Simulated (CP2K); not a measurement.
**SiH2OF2 (SMILES O[SiH](F)F) at GFN1-xTB**

What is the vertical electron affinity of SiH2OF2 at GFN1-xTB? 

The calculation is run with CP2K 2026.2.

6 further runs of the same task are left out: 1 that didn't finish, 5 set aside as unsound or not needed. Runs told in other sessions of the task aren't counted.

### 1 The system as given

SiH2OF2 has 6 atoms, charge 0, and is taken as a singlet. As SMILES, `O[SiH](F)F`. The coordinates come from a PBE0-D4/def2-TZVP relaxation. This is one conformer, not always the lowest.

Bond lengths: O1–Si2 1.614 Å, Si2–F3 1.584 Å, Si2–F4 1.584 Å, O1–H5 0.958 Å, Si2–H6 1.463 Å. Angles: O1–Si2–F3 111.2°, O1–Si2–F4 111.2°, F3–Si2–F4 105.5°, O1–Si2–H6 108.6°, F3–Si2–H6 110.2°, F4–Si2–H6 110.2°, Si2–O1–H5 120.9°.

### 2 The energy at GFN1-xTB

File run.inp:

```
&GLOBAL
 PROJECT run
 RUN_TYPE ENERGY
 PRINT_LEVEL MEDIUM
&END GLOBAL
&FORCE_EVAL
 METHOD QUICKSTEP
 &DFT
  &QS
   METHOD XTB
   EPS_DEFAULT 1.0E-10
   &XTB
    GFN_TYPE TBLITE
    &TBLITE
     METHOD GFN1
    &END TBLITE
    CHECK_ATOMIC_CHARGES F
   &END XTB
  &END QS
  ! isolated system
  &POISSON
   PERIODIC NONE
   POISSON_SOLVER ANALYTIC
  &END POISSON
  ! self-consistent field
  &SCF
   SCF_GUESS ATOMIC
   EPS_SCF 1.0E-06
   MAX_SCF 150
   ADDED_MOS 4
   &DIAGONALIZATION
    ALGORITHM STANDARD
   &END DIAGONALIZATION
   &MIXING
    METHOD DIRECT_P_MIXING
    ALPHA 0.4
   &END MIXING
  &END SCF
  &PRINT
   &MOMENTS
    PERIODIC F
    REFERENCE COM
    MAX_MOMENT 1
   &END MOMENTS
   &MO ON
    ENERGIES T
    OCCUPATION_NUMBERS T
    NDIGITS 6
    &EACH
     QS_SCF 0
    &END EACH
    ADD_LAST NUMERIC
   &END MO
   &HIRSHFELD OFF
   &END HIRSHFELD
  &END PRINT
 &END DFT
 &SUBSYS
  ! box in angstrom
  &CELL
   ABC 18.3 18.6 18.8
   PERIODIC NONE
  &END CELL
  &COORD
   O      9.358400    10.548950     8.795900
   Si     9.452100     9.174850     9.637500
   F     10.062500     8.005950     8.759900
   F      8.015200     8.671350    10.074400
   H      8.853300    10.594050     7.982800
   H     10.284800     9.407250    10.817200
  &END COORD
 &END SUBSYS
&END FORCE_EVAL
```

Started as:

```sh
$ OMP_NUM_THREADS=1 cp2k.psmp -i run.inp > run.out 2>&1
```

The program printed:

```text
CP2K| version string:                                       CP2K version 2026.2
[...]
 GLOBAL| Method name                                                        CP2K
[...]
 GLOBAL| Run type                                                         ENERGY
[...]
                             - Atoms:                                          6
[...]
                             - Spherical basis functions:                     25
[...]
 Number of electrons:                                                         26
[...]
  *** SCF run converged in    19 steps ***
[...]
  Fermi energy:                                                -0.17404223142682
[...]
 TB_DIPOLE| Moment [Debye]          0.04958813       1.15968160      -0.51587873
 TB_DIPOLE| Derivative [a.u.]       0.00000000       0.00000000       0.00000000
[...]
 ENERGY| Total FORCE_EVAL ( QS ) energy [hartree]            -18.149086376815070
[...]
```

It took 0.42 s on 1 thread of Arm Neoverse N1, shared host; peak memory 0.24 GiB.

### 3 The doublet anion

File gas.inp:

```
&GLOBAL
    PROJECT gas
    RUN_TYPE ENERGY
    PRINT_LEVEL MEDIUM
&END GLOBAL
&FORCE_EVAL
    METHOD QUICKSTEP
    &DFT
        CHARGE -1
        MULTIPLICITY 2
        UKS T
        &QS
            METHOD XTB
            EPS_DEFAULT 1.0E-10
            &XTB
                GFN_TYPE TBLITE
                &TBLITE
                    METHOD GFN1
                &END TBLITE
                CHECK_ATOMIC_CHARGES F
            &END XTB
        &END QS
        &POISSON
            PERIODIC NONE
            POISSON_SOLVER ANALYTIC
        &END POISSON
        &SCF
            SCF_GUESS ATOMIC
            EPS_SCF 1.0E-06
            MAX_SCF 150
            ADDED_MOS 4
            &DIAGONALIZATION
                ALGORITHM STANDARD
            &END DIAGONALIZATION
            &MIXING
                METHOD DIRECT_P_MIXING
                ALPHA 0.4
            &END MIXING
            &SMEAR ON
                METHOD FERMI_DIRAC
                ELECTRONIC_TEMPERATURE [K] 300
                FIXED_MAGNETIC_MOMENT 1.0
            &END SMEAR
        &END SCF
        &PRINT
            &MOMENTS
                PERIODIC F
                REFERENCE COM
                MAX_MOMENT 1
            &END MOMENTS
            &MO ON
                ENERGIES T
                OCCUPATION_NUMBERS T
                NDIGITS 6
                &EACH
                    QS_SCF 0
                &END EACH
                ADD_LAST NUMERIC
            &END MO
            &HIRSHFELD OFF
            &END HIRSHFELD
        &END PRINT
    &END DFT
    &SUBSYS
        &CELL
            ABC [angstrom] 18.3 18.6 18.8
            PERIODIC NONE
        &END CELL
        &COORD
            O      9.358400    10.548950     8.795900
            Si     9.452100     9.174850     9.637500
            F     10.062500     8.005950     8.759900
            F      8.015200     8.671350    10.074400
            H      8.853300    10.594050     7.982800
            H     10.284800     9.407250    10.817200
        &END COORD
    &END SUBSYS
&END FORCE_EVAL
```

Started as:

```sh
$ OMP_NUM_THREADS=1 cp2k.psmp -i gas.inp -o gas.out
```

The program printed:

```text
CP2K| version string:                                       CP2K version 2026.2
[...]
 GLOBAL| Method name                                                        CP2K
[...]
 GLOBAL| Run type                                                         ENERGY
[...]
                             - Atoms:                                          6
[...]
                             - Spherical basis functions:                     25
[...]
 Number of electrons:                                                         14
[...]
  *** SCF run converged in    38 steps ***
[...]
  Fermi energy:                                                 0.10967725336782
[...]
 TB_DIPOLE| Moment [Debye]          0.28520614      -2.16912693       1.54517063
 TB_DIPOLE| Derivative [a.u.]       0.00000000       0.00000000       0.00000000
[...]
 ENERGY| Total FORCE_EVAL ( QS ) energy [hartree]            -18.157344947535748
[...]
```

Run time: 0.52 s. Hardware: 1 thread of Arm Neoverse N1, shared host; peak memory 0.24 GiB.

### 4 Summary of results

Level: GFN1-xTB.

```
                                                  quantity         value
                             singlet SiH2OF2: total energy  -18.14909 Eh
singlet SiH2OF2: dipole moment (from atomic charges alone)        1.27 D
                              singlet SiH2OF2: HOMO energy     -13.21 eV
                              singlet SiH2OF2: LUMO energy      -3.84 eV
                            singlet SiH2OF2: HOMO–LUMO gap       9.37 eV
                        singlet SiH2OF2: dispersion energy  -2.99 kJ/mol
                               doublet anion: total energy  -18.15734 Eh
         doublet anion: HOMO energy (highest over α and β)       3.22 eV
          doublet anion: LUMO energy (lowest over α and β)       3.40 eV
                          doublet anion: dispersion energy  -2.99 kJ/mol
         vertical electron affinity (to the doublet anion)      0.225 eV
```

**Reading.** At fixed nuclei the extra electron is bound by 0.22 eV (21.7 kJ/mol). A minimal valence basis can't be trusted even for the sign of an electron affinity. No empirical shift is applied, and without it xTB methods put this difference several eV too high. The dipole (singlet SiH2OF2) comes from point charges on the atoms alone, without atomic dipoles, so it is partial. The HOMO (doublet anion) lies at positive energy, 3.22 eV: the electron is unbound at this level or held by a compact basis; values depend on the basis.
